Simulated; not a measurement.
**YTe2F: what a guessed cell relaxes into**

Where does this trial cell of YTe2F go when cell and atoms are let free?

Method: DFT PBE, scalar-relativistic, plane waves, PAW.

## Step 1: The structure to begin with

The structure is tetragonal, space group P4/mmm (No. 123). The conventional cell has a = 5.363 Å, b = 5.363 Å, c = 5.363 Å, α = 90.00°, β = 90.00°, γ = 90.00°. Y (site symmetry 4/mmm) is surrounded by 4 Te at 2.68 Å and 2 F at 2.68 Å. Around Te (site symmetry mmm) lie 2 Y at 2.68 Å. F (site symmetry 4/mmm) is surrounded by 2 Y at 2.68 Å.

As a file:

```
CELL_PARAMETERS angstrom
5.36260 0.00000 0.00000
0.00000 5.36260 0.00000
0.00000 0.00000 5.36260
ATOMIC_POSITIONS crystal
Y 0.00000 0.00000 0.00000
Te 0.50000 0.00000 0.00000
Te 0.00000 0.50000 0.00000
F 0.00000 0.00000 0.50000
```

A structure generator made this guess: ordered mixture on the anion sites of rhenium trioxide (P4/mmm, No. 123). Its size is a rough estimate.

## Step 2: Probe: one point on a coarse mesh

The input, input.yaml:

```yaml
crystal:
  lattice:
    - [5.36260014, 0.0, 0.0]
    - [0.0, 5.36260014, 0.0]
    - [0.0, 0.0, 5.36260014]
  atoms:
    - { symbol: "Y", position: [0.0, 0.0, 0.0] }
    - { symbol: Te, position: [0.5, 0.0, 0.0] }
    - { symbol: Te, position: [0.0, 0.5, 0.0] }
    - { symbol: F, position: [0.0, 0.0, 0.5] }
basis:
  ecutwfc: 420
kpoints:
  mp_grid: { grid: [4, 4, 4] }
hamiltonian:
  xc: pbe
scf:
  occupations: { method: gaussian, width: 0.1 }
  lower_state_search: "off"
output:
  forces: true
  stress: true
  eigenvalues: true
```

Launch:

```sh
$ dft run input.yaml --threads 1 --pin off --max-ram 2048MiB --backend cpu --events-out ev --progress --plain --runs-dir out
```

The log of the run (excerpt; [...] marks lines left out):

```text
Warning: RAYON_NUM_THREADS=1 ignored (pool sized by the plan → 1); use --threads N
[...]
Pseudopotentials: kind: paw
Pseudopotential: Y, paw, valence charge 11, recommended cutoff 420 eV (normal), Y.paw
Pseudopotential: Te, paw, valence charge 16, recommended cutoff 420 eV (normal), Te.paw
Pseudopotential: F, paw, valence charge 7, recommended cutoff 420 eV (normal), F.paw
Functional definition: PBE
[...]
Crystal: 4 atoms, lattice volume = 154.215 Å³
Basis set: ecut = 420 eV, 2969 PW (Γ), exchange–correlation on 72×72×72 points (8 copies of the dense FFT grid, shifted against one another)
Bands: 30, of which v1, the nominal top of the filled ones, is band 25 counted from 1 (24 counted from 0)
Symmetry: 16 space group operations
Space group: P4/mmm (ITA 123), of the structure as read, at distance tolerance 5.4e-5 Å
k-points: 18 of 64
[...]
SCF iter   1: F=—  HF=-18617.590424 eV  |F-HF|=—  |Δ(HF+E_count)|=         —  Δρ=4.04e-3  dr2=5.51e-2  ethr=1.77e-3  ⟨swp⟩=6.2  Hψ=2341  notcnv=0
[...]
SCF iter   7: F=-18617.575450 eV  HF=-18617.575450 eV  |F-HF|=5.00e-8  |Δ(HF+E_count)|=   2.89e-7  Δρ=4.21e-6  dr2=2.05e-8  ethr=2.00e-10  ⟨swp⟩=7.3  Hψ=2688  notcnv=0
[...]
SCF converged after 7 iterations
Free energy (F): -18617.575450 eV
[...]
E sigma→0 (E₀):  -18617.562732 eV
Entropy (-TS):   -0.025437 eV (-6.359 meV/atom)
Fermi energy:    2.999891 eV
[...]
--- Forces (eV/Å), atoms counted from 1 ---
  atom   1  Y     -0.00000000    -0.00000000     0.00000000
  atom   2  Te    -0.00000000     0.00000000     0.00000000
  atom   3  Te     0.00000000     0.00000000     0.00000000
  atom   4  F      0.00000000     0.00000000     0.00000000
[...]
--- Stress (GPa, compression-positive) ---
       12.361190       0.000000       0.000000
        0.000000      12.361190       0.000000
        0.000000       0.000000      -8.563732
  P = ⅓ Tr σ = 5.3862 GPa (53.862 kbar)
--- Band table (eV; the first three rows and the last of 18) ---
[...]
```

Run time: 5.5 s. Hardware: 1 thread of Arm Neoverse V1, shared host; peak memory 0.4 GiB.

The probe gives pressure 5.4 GPa, largest force 0.00 eV/Å, gap on this mesh none (metal). A guess like this is first relaxed loosely on the coarse mesh.

## Step 3: A loose first relaxation

input.yaml, as its differences from that of step 2:

```diff
@@ -23 +23,6 @@
   eigenvalues: true
+relax:
+  adjacent_minimum: "off"
+  f_tol: 0.04
+  max_steps: 70
+  cell: { stress_tol: 0.4 }
```

Launch:

```sh
$ dft run input.yaml --threads 1 --pin off --max-ram 2048MiB --backend cpu --events-out ev --progress --plain --runs-dir out
```

The log of the run:

```text
Warning: RAYON_NUM_THREADS=1 ignored (pool sized by the plan → 1); use --threads N
Engine: dft, aarch64-unknown-linux-gnu
Pseudopotentials: kind: paw
Pseudopotential: Y, paw, valence charge 11, recommended cutoff 420 eV (normal), Y.paw
Pseudopotential: Te, paw, valence charge 16, recommended cutoff 420 eV (normal), Te.paw
Pseudopotential: F, paw, valence charge 7, recommended cutoff 420 eV (normal), F.paw
Functional definition: PBE
  parameter kappa = 0.804
  parameter beta = 0.06672455060314922
  exchange = pbe_x(kappa = kappa, mu = beta*pi^2/3)
  correlation = pbe_c(beta = beta)
Crystal: 4 atoms, lattice volume = 154.215 Å³
Basis set: ecut = 420 eV, 2969 PW (Γ), exchange–correlation on 72×72×72 points (8 copies of the dense FFT grid, shifted against one another)
Bands: 30, of which v1, the nominal top of the filled ones, is band 25 counted from 1 (24 counted from 0)
Symmetry: 16 space group operations
Space group: P4/mmm (ITA 123), of the structure as read, at distance tolerance 5.4e-5 Å
k-points: 18 of 64
Non-local potential: Y, projectors of the file, l = 0: 3, l = 1: 2, l = 2: 2, l = 3: 1
Non-local potential: Te, projectors of the file, l = 0: 2, l = 1: 2, l = 2: 2, l = 3: 2
Non-local potential: F, projectors of the file, l = 0: 2, l = 1: 2, l = 2: 1
PAW form: soft (Blöchl's): semilocal exchange-correlation on the pseudo side does not see the compensation charge
PAW one-centre angular grid: Y, 590 points (default); XC on 64 Gauss nodes
PAW one-centre angular grid: Te, 590 points (default); XC on 64 Gauss nodes
PAW one-centre angular grid: F, 110 points (default); XC on 64 Gauss nodes
Initial density: superposition of atomic densities (neutral atoms: chi_scale 0, normalization atom), corrected by the library's trained network
Initial wavefunctions: pseudopotential atomic-orbital guess
Functional: x = pbe(κ = 0.804, μ = 0.2195149727645171), c = pbe(β = 0.06672455060314922)
SCF iter   1: F=—  HF=-18617.590424 eV  |F-HF|=—  |Δ(HF+E_count)|=         —  Δρ=4.04e-3  dr2=5.51e-2  ethr=1.77e-3  ⟨swp⟩=6.2  Hψ=2341  notcnv=0
preconditioner: auto → LDOS  [metal: Δε(μ)=0.021 eV  Ē_g=6.770 eV  σ=0.100 eV  W_gap=0.12  n_scr=26 (ndim 8)  ℏωp=13.4 eV  f_vac=0.262  D(μ)=4.65/eV (n_scr^D=26)  β→1.0]
SCF iter   2: F=—  HF=-18617.575978 eV  |F-HF|=—  |Δ(HF+E_count)|=   1.44e-2  Δρ=1.72e-3  dr2=5.58e-3  ethr=1.10e-4  ⟨swp⟩=2.0  Hψ=927  notcnv=0  defer=5
SCF iter   3: F=—  HF=-18617.575826 eV  |F-HF|=—  |Δ(HF+E_count)|=   1.53e-4  Δρ=1.32e-3  dr2=2.11e-3  ethr=1.12e-5  ⟨swp⟩=2.0  Hψ=725  notcnv=0  defer=8
SCF iter   4: F=—  HF=-18617.575424 eV  |F-HF|=—  |Δ(HF+E_count)|=   4.02e-4  Δρ=2.86e-4  dr2=1.24e-4  ethr=4.21e-6  ⟨swp⟩=2.0  Hψ=721  notcnv=0  defer=6
SCF iter   5: F=—  HF=-18617.575421 eV  |F-HF|=—  |Δ(HF+E_count)|=   2.95e-6  Δρ=7.49e-5  dr2=9.50e-6  ethr=2.49e-7  ⟨swp⟩=2.0  Hψ=758  notcnv=0  defer=8
SCF iter   6: F=—  HF=-18617.575450 eV  |F-HF|=—  |Δ(HF+E_count)|=   2.96e-5  Δρ=2.64e-5  dr2=1.05e-6  ethr=1.90e-8  ⟨swp⟩=2.0  Hψ=977  notcnv=0  defer=8
SCF iter   7: F=-18617.575450 eV  HF=-18617.575450 eV  |F-HF|=5.00e-8  |Δ(HF+E_count)|=   2.89e-7  Δρ=4.21e-6  dr2=2.05e-8  ethr=2.00e-10  ⟨swp⟩=7.3  Hψ=2688  notcnv=0
SCF 1 converged in 7 iterations: F = -18617.575450 eV  dr2 = 2.05e-8
relax step   1: F+E_penalty+E_count = -18617.57545005 eV  Δ(F+E_penalty+E_count) = +0.000e0 eV  max|allowed force component| = 2.682e-29 eV/Å  Δτ_max = 0.0000 Å  P = +5.386 GPa  Ω = 154.215 Å³  (7 SCF iters, dr2 threshold 1.00e-7 eV, accepted)
Crystal: 4 atoms, lattice volume = 162.981 Å³
Basis set: ecut = 420 eV, 3205 PW (Γ), exchange–correlation on 72×72×72 points (8 copies of the dense FFT grid, shifted against one another)
Initial density: handed on by an earlier stage of this run
Initial wavefunctions: those handed on with the density
iter 1 solved again at ethr=4.12e-4 eV; its pass at ethr=3.10e-3 eV (dr2=2.06e-1 eV) is discarded
SCF iter   1: F=—  HF=-18618.768312 eV  |F-HF|=—  |Δ(HF+E_count)|=         —  Δρ=7.85e-3  dr2=2.06e-1  ethr=4.12e-4  ⟨swp⟩=1.1  Hψ=3534  notcnv=0
preconditioner: auto → LDOS  [metal: Δε(μ)=0.009 eV  Ē_g=6.962 eV  σ=0.100 eV  W_gap=0.05  n_scr=30 (ndim 8)  ℏωp=13.0 eV  f_vac=0.266  D(μ)=5.30/eV (n_scr^D=30)  β→1.0]
SCF iter   2: F=—  HF=-18618.715074 eV  |F-HF|=—  |Δ(HF+E_count)|=   5.32e-2  Δρ=5.50e-3  dr2=2.78e-2  ethr=4.12e-4  ⟨swp⟩=2.6  Hψ=841  notcnv=0
SCF iter   3: F=—  HF=-18618.713952 eV  |F-HF|=—  |Δ(HF+E_count)|=   1.12e-3  Δρ=1.82e-3  dr2=3.94e-3  ethr=5.57e-5  ⟨swp⟩=2.0  Hψ=927  notcnv=0  defer=5
SCF iter   4: F=—  HF=-18618.713645 eV  |F-HF|=—  |Δ(HF+E_count)|=   3.07e-4  Δρ=3.14e-4  dr2=4.06e-4  ethr=7.87e-6  ⟨swp⟩=2.0  Hψ=708  notcnv=0  defer=5
SCF iter   5: F=—  HF=-18618.713570 eV  |F-HF|=—  |Δ(HF+E_count)|=   7.46e-5  Δρ=8.08e-5  dr2=1.63e-5  ethr=8.13e-7  ⟨swp⟩=2.0  Hψ=698  notcnv=0  defer=5
SCF iter   6: F=—  HF=-18618.713921 eV  |F-HF|=—  |Δ(HF+E_count)|=   3.51e-4  Δρ=2.11e-5  dr2=1.24e-6  ethr=3.27e-8  ⟨swp⟩=2.0  Hψ=782  notcnv=0  defer=5
SCF iter   7: F=-18618.713921 eV  HF=-18618.713921 eV  |F-HF|=3.39e-8  |Δ(HF+E_count)|=   4.34e-7  Δρ=7.98e-6  dr2=1.04e-7  ethr=8.00e-10  ⟨swp⟩=8.4  Hψ=2412  notcnv=0
SCF 2 converged in 7 iterations: F = -18618.713921 eV  dr2 = 1.04e-7
relax step   2: F+E_penalty+E_count = -18618.71392110 eV  Δ(F+E_penalty+E_count) = -1.138e0 eV  max|allowed force component| = 8.717e-29 eV/Å  Δτ_max = 0.0000 Å  P = +0.849 GPa  Ω = 162.981 Å³  energy of the carried Pulay correction = -5.637e-3 eV  (7 SCF iters, dr2 threshold 4.00e-7 eV, accepted)
Crystal: 4 atoms, lattice volume = 160.226 Å³
Basis set: ecut = 420 eV, 3141 PW (Γ), exchange–correlation on 72×72×72 points (8 copies of the dense FFT grid, shifted against one another)
iter 1 solved again at ethr=4.71e-5 eV; its pass at ethr=3.10e-3 eV (dr2=2.35e-2 eV) is discarded
SCF iter   1: F=—  HF=-18619.294499 eV  |F-HF|=—  |Δ(HF+E_count)|=         —  Δρ=2.56e-3  dr2=2.42e-2  ethr=4.71e-5  ⟨swp⟩=1.4  Hψ=3206  notcnv=0
preconditioner: auto → LDOS  [metal: Δε(μ)=0.065 eV  Ē_g=6.857 eV  σ=0.100 eV  W_gap=0.33  n_scr=30 (ndim 8)  ℏωp=13.1 eV  f_vac=0.242  D(μ)=4.27/eV (n_scr^D=30)  β→1.0]
SCF iter   2: F=—  HF=-18619.288627 eV  |F-HF|=—  |Δ(HF+E_count)|=   5.87e-3  Δρ=8.26e-4  dr2=1.26e-3  ethr=4.71e-5  ⟨swp⟩=2.0  Hψ=699  notcnv=0
SCF iter   3: F=—  HF=-18619.288941 eV  |F-HF|=—  |Δ(HF+E_count)|=   3.14e-4  Δρ=5.68e-4  dr2=3.59e-4  ethr=2.52e-6  ⟨swp⟩=2.0  Hψ=816  notcnv=0
SCF iter   4: F=—  HF=-18619.289415 eV  |F-HF|=—  |Δ(HF+E_count)|=   4.74e-4  Δρ=2.02e-4  dr2=4.15e-5  ethr=7.18e-7  ⟨swp⟩=2.0  Hψ=748  notcnv=0
SCF iter   5: F=—  HF=-18619.289410 eV  |F-HF|=—  |Δ(HF+E_count)|=   4.54e-6  Δρ=2.35e-5  dr2=1.05e-6  ethr=8.30e-8  ⟨swp⟩=2.1  Hψ=760  notcnv=0
SCF iter   6: F=-18619.289411 eV  HF=-18619.289411 eV  |F-HF|=6.10e-9  |Δ(HF+E_count)|=   9.14e-7  Δρ=7.00e-6  dr2=1.00e-7  ethr=8.00e-10  ⟨swp⟩=7.3  Hψ=2381  notcnv=0
SCF 3 converged in 6 iterations: F = -18619.289411 eV  dr2 = 1.00e-7
relax step   3: F+E_penalty+E_count = -18619.28941113 eV  Δ(F+E_penalty+E_count) = -5.755e-1 eV  max|allowed force component| = 1.563e-29 eV/Å  Δτ_max = 0.0000 Å  P = -0.009 GPa  Ω = 160.226 Å³  energy of the carried Pulay correction = -4.726e-3 eV  (6 SCF iters, dr2 threshold 4.00e-7 eV, accepted)
[... from here on, the SCF cycles and remarks between the steps are left out ...]
relax step   4: F+E_penalty+E_count = -18619.74946987 eV  Δ(F+E_penalty+E_count) = -4.601e-1 eV  max|allowed force component| = 9.210e-29 eV/Å  Δτ_max = 0.0000 Å  P = -0.114 GPa  Ω = 155.904 Å³  energy of the carried Pulay correction = -2.858e-3 eV  (7 SCF iters, dr2 threshold 4.00e-7 eV, accepted)
relax step   5: F+E_penalty+E_count = -18620.05736995 eV  Δ(F+E_penalty+E_count) = -3.079e-1 eV  max|allowed force component| = 1.893e-29 eV/Å  Δτ_max = 0.0000 Å  P = +0.518 GPa  Ω = 151.190 Å³  energy of the carried Pulay correction = -6.674e-4 eV  (7 SCF iters, dr2 threshold 4.00e-7 eV, accepted)
relax step   6: F+E_penalty+E_count = -18620.13673174 eV  Δ(F+E_penalty+E_count) = -7.936e-2 eV  max|allowed force component| = 1.311e-29 eV/Å  Δτ_max = 0.0000 Å  P = -1.494 GPa  Ω = 159.474 Å³  energy of the carried Pulay correction = -6.052e-3 eV  (7 SCF iters, dr2 threshold 4.00e-7 eV, accepted)
relax step   7: F+E_penalty+E_count = -18620.16877362 eV  Δ(F+E_penalty+E_count) = -3.204e-2 eV  max|allowed force component| = 5.522e-29 eV/Å  Δτ_max = 0.0000 Å  P = +0.555 GPa  Ω = 151.701 Å³  energy of the carried Pulay correction = -1.500e-3 eV  (6 SCF iters, dr2 threshold 4.00e-7 eV, accepted)
relax step   8: F+E_penalty+E_count = -18620.17043370 eV  Δ(F+E_penalty+E_count) = -1.660e-3 eV  max|allowed force component| = 5.384e-29 eV/Å  Δτ_max = 0.0000 Å  P = -0.067 GPa  Ω = 153.785 Å³  energy of the carried Pulay correction = -2.687e-3 eV  (5 SCF iters, dr2 threshold 4.00e-7 eV, accepted)
relax step   9: F+E_penalty+E_count = -18620.24475890 eV  Δ(F+E_penalty+E_count) = -7.433e-2 eV  max|allowed force component| = 5.108e-29 eV/Å  Δτ_max = 0.0000 Å  P = +0.569 GPa  Ω = 153.785 Å³  stress off target by 1.00e0 GPa  SCF on the basis re-selected at this cell (its energy is not comparable with the rows above)  (6 SCF iters)
relax step  10: F+E_penalty+E_count = -18620.25469073 eV  Δ(F+E_penalty+E_count) = -9.932e-3 eV  max|allowed force component| = 1.099e-29 eV/Å  Δτ_max = 0.0000 Å  P = +0.157 GPa  Ω = 156.174 Å³  energy of the carried Pulay correction = -1.303e-3 eV  (6 SCF iters, dr2 threshold 4.00e-7 eV, accepted)
iter 1 solved again at ethr=2.39e-7 eV; its pass at ethr=3.10e-3 eV (dr2=1.20e-4 eV) is discarded
SCF iter   1: F=—  HF=-18620.254732 eV  |F-HF|=—  |Δ(HF+E_count)|=         —  Δρ=1.56e-4  dr2=2.41e-6  ethr=2.39e-7  ⟨swp⟩=3.8  Hψ=3686  notcnv=0
preconditioner: auto → LDOS  [metal: Δε(μ)=0.031 eV  Ē_g=7.408 eV  σ=0.100 eV  W_gap=0.17  n_scr=30 (ndim 8)  ℏωp=13.3 eV  f_vac=0.193  D(μ)=3.20/eV (n_scr^D=18)  β→1.0]
SCF iter   2: F=—  HF=-18620.256240 eV  |F-HF|=—  |Δ(HF+E_count)|=   1.51e-3  Δρ=7.30e-5  dr2=4.89e-6  ethr=4.83e-9  ⟨swp⟩=3.0  Hψ=1097  notcnv=0
SCF iter   3: F=—  HF=-18620.256240 eV  |F-HF|=—  |Δ(HF+E_count)|=   2.86e-7  Δρ=3.88e-5  dr2=1.57e-6  ethr=4.83e-9  ⟨swp⟩=2.3  Hψ=777  notcnv=0
SCF iter   4: F=—  HF=-18620.256240 eV  |F-HF|=—  |Δ(HF+E_count)|=   1.93e-7  Δρ=1.06e-5  dr2=1.16e-7  ethr=3.14e-9  ⟨swp⟩=2.0  Hψ=747  notcnv=0
SCF iter   5: F=—  HF=-18620.256240 eV  |F-HF|=—  |Δ(HF+E_count)|=   3.73e-8  Δρ=2.01e-6  dr2=4.90e-9  ethr=2.32e-10  ⟨swp⟩=2.0  Hψ=758  notcnv=0
SCF iter   6: F=-18620.256240 eV  HF=-18620.256240 eV  |F-HF|=5.46e-11  |Δ(HF+E_count)|=  4.73e-11  Δρ=3.23e-7  dr2=1.58e-10  ethr=5.12e-12  ⟨swp⟩=5.4  Hψ=1964  notcnv=0
SCF 11 converged in 6 iterations: F = -18620.256240 eV  dr2 = 1.58e-10
relax step  11: F+E_penalty+E_count = -18620.25623980 eV  Δ(F+E_penalty+E_count) = -1.549e-3 eV  max|allowed force component| = 1.075e-29 eV/Å  Δτ_max = 0.0000 Å  P = +0.175 GPa  Ω = 156.174 Å³  stress off target by 3.46e-1 GPa  SCF on the basis re-selected at this cell (its energy is not comparable with the rows above)  (6 SCF iters)
basis re-selected at this cell: Δ(F+E_penalty+E_count) = -1.549e-3 eV, ΔP = +0.018 GPa vs the last step (what re-selecting the basis moved, of the pressure what is left beyond the Pulay correction that the steps carried, after the strain that the cell walked since its last selection, with what the two solves' SCF thresholds leave and, on support functions, any second-order correction that the steps lacked; it is no measure of the basis error at this ecutwfc). This SCF's stress stands 3.46e-1 GPa from its target on what of the cell is left free (relax.cell.stress_tol is 4.00e-1 GPa) and its largest allowed force component is 1.07e-29 eV/Å (relax.f_tol is 4.00e-2 eV/Å): within both
SCF converged after 6 iterations
Free energy (F): -18620.256240 eV
Harris-Foulkes:  -18620.256240 eV  (|F-HF|=5.46e-11)
Internal energy: -18620.240233 eV  (E = F + TS)
E sigma→0 (E₀):  -18620.248236 eV
Entropy (-TS):   -0.016007 eV (-4.002 meV/atom)
Fermi energy:    3.698220 eV
--- Per-component energies (eV) ---
  E_band       = -887.761629
  E_kinetic    = 870.271108
  E_local      = -5320.828298  (includes V_loc(G=0)·N_el)
  E_nonlocal   = -497.182598
  E_hartree    = 2723.499418
  E_xc         = -499.616001
  E_vxc        = -506.590457  (∫ρ·V_xc dr)
  E_paw        = -12351.224244  (= ΣΔE_a)
  E_vpaw       = -880.432033  (= ΣTr[D̂ρ^β])
  E_aug_tail   = 0.001751  (compensation charges beyond the density's cutoff)
  E_ewald      = -3545.161370
  E_smearing   = -0.016007  (= −TS)
  E_closure    = -0.000000  (closes the sum)
  Σ components = -18620.256240   (vs F -18620.256240, Δ=0.00e0)
--- Forces (eV/Å), atoms counted from 1 ---
  atom   1  Y     -0.00000000    -0.00000000     0.00000000
  atom   2  Te     0.00000000     0.00000000     0.00000000
  atom   3  Te     0.00000000     0.00000000     0.00000000
  atom   4  F      0.00000000     0.00000000     0.00000000
  max |Σ_I F_I| component: 2.01e-29 eV/Å
--- Stress (GPa, compression-positive) ---
        0.089267       0.000000       0.000000
        0.000000       0.089267       0.000000
        0.000000       0.000000       0.346178
  P = ⅓ Tr σ = 0.1749 GPa (1.749 kbar)
--- Band table (eV; the first three rows and the last of 18) ---
  k-point 0: bands = ["-38.7436", "-32.2337", "-32.2337", "-32.2328", "-32.2322", "-32.1530", "-32.1509", "-32.1479", "-32.1479", "-32.1355", "-32.1347", "-20.6382", "-19.0266", "-18.7372", "-18.7372", "-6.5003", "-6.0701", "-1.7337", "-1.7337", "-1.4236", "2.0428", "2.0428", "3.5892", "3.5892", "4.0237", "4.4828", "5.6564", "6.7617", "6.7617", "6.9914"]
  k-point 1: bands = ["-38.7358", "-32.2339", "-32.2339", "-32.2321", "-32.2316", "-32.1529", "-32.1509", "-32.1481", "-32.1481", "-32.1352", "-32.1344", "-21.5239", "-18.7300", "-18.7300", "-17.7631", "-6.3683", "-5.9480", "-2.6122", "-1.9109", "-1.9109", "2.1534", "2.1534", "2.7016", "3.3592", "3.7152", "3.7152", "5.7879", "7.0657", "7.1143", "7.1143"]
  k-point 2: bands = ["-38.7280", "-32.2341", "-32.2341", "-32.2315", "-32.2309", "-32.1529", "-32.1509", "-32.1483", "-32.1483", "-32.1349", "-32.1341", "-22.0282", "-18.7228", "-18.7228", "-16.8320", "-6.2255", "-5.8162", "-3.7139", "-2.0780", "-2.0780", "1.7878", "2.2807", "2.2807", "2.5186", "3.8564", "3.8564", "5.9315", "7.1274", "7.3436", "7.3436"]
  k-point 17: bands = ["-38.7274", "-32.2342", "-32.2340", "-32.2312", "-32.2312", "-32.1519", "-32.1519", "-32.1485", "-32.1481", "-32.1358", "-32.1358", "-22.0278", "-18.7228", "-18.7228", "-16.8317", "-5.8315", "-5.8315", "-3.7190", "-2.1329", "-2.1329", "0.8380", "1.9582", "1.9950", "2.2930", "2.2930", "4.4016", "7.6551", "8.0623", "8.3920", "8.5032"]
--- Relaxed structure (9 steps of the walk, 9 accepted, 2 SCFs on fresh bases) ---
  F+E_penalty+E_count = -18620.25623980 eV   max|allowed force component| = 1.075e-29 eV/Å   (the final SCF, on the basis selected at the relaxed cell)
  cell:  # Å, volume = 156.1742 Å³
    - [6.112660026380563, 5.585196838722984e-33, 0.0]
    - [5.585196838722984e-33, 6.112660026380563, 0.0]
    - [0.0, 0.0, 4.179735806839561]
  atoms:
    - { symbol: Y, position: [-3.942627590256552e-35, -1.3853312136778712e-35, 0.0] }
    - { symbol: Te, position: [0.5, 1.7177241200540305e-36, 0.0] }
    - { symbol: Te, position: [3.6349771448816126e-35, 0.5, 0.0] }
    - { symbol: F, position: [1.0797357899900596e-35, 3.682872850133542e-36, 0.5] }
```

Run time: 61 s. Hardware: 1 thread of Arm Neoverse V1, shared host; peak memory 0.43 GiB.

The steps of the relaxation:

| step | energy from step 1 (eV/cell) | largest force component (eV/Å) | pressure (GPa) | volume (Å³) |
| --- | --- | --- | --- | --- |
| 1 | 0.0000 | 0.0000 | 5.39 | 154.21 |
| 2 | -1.1385 | 0.0000 | 0.85 | 162.98 |
| 3 | -1.7140 | 0.0000 | -0.01 | 160.23 |
| 4 | -2.1740 | 0.0000 | -0.11 | 155.90 |
| 5 | -2.4819 | 0.0000 | 0.52 | 151.19 |
| 6 | -2.5613 | 0.0000 | -1.49 | 159.47 |
| 7 | -2.5933 | 0.0000 | 0.55 | 151.70 |
| 8 | -2.5950 | 0.0000 | -0.07 | 153.79 |
| 9 | -2.6693 | 0.0000 | 0.57 | 153.79 |
| 10 | -2.6792 | 0.0000 | 0.16 | 156.17 |
| 11 | -2.6808 | 0.0000 | 0.17 | 156.17 |

Step 1 is the start. Steps 9, 11 each repeat the geometry before them on a plane-wave basis chosen anew, so the energy can jump there without any move.

|  | before | after | change |
| --- | --- | --- | --- |
| a (Å) | 5.363 | 6.113 | +14.0 % |
| b (Å) | 5.363 | 6.113 | +14.0 % |
| c (Å) | 5.363 | 4.180 | -22.1 % |
| volume (Å³/atom) | 38.55 | 39.04 | +1.3 % |
| shortest distance (Å) | 2.681 | 2.090 | -22.1 % |
| space group (0.01 Å) | P4/mmm | P4/mmm | same |

The run keeps the 16 symmetry operations of the start, so it could not have lowered the symmetry.

(Part 1 of 2 ends here.)
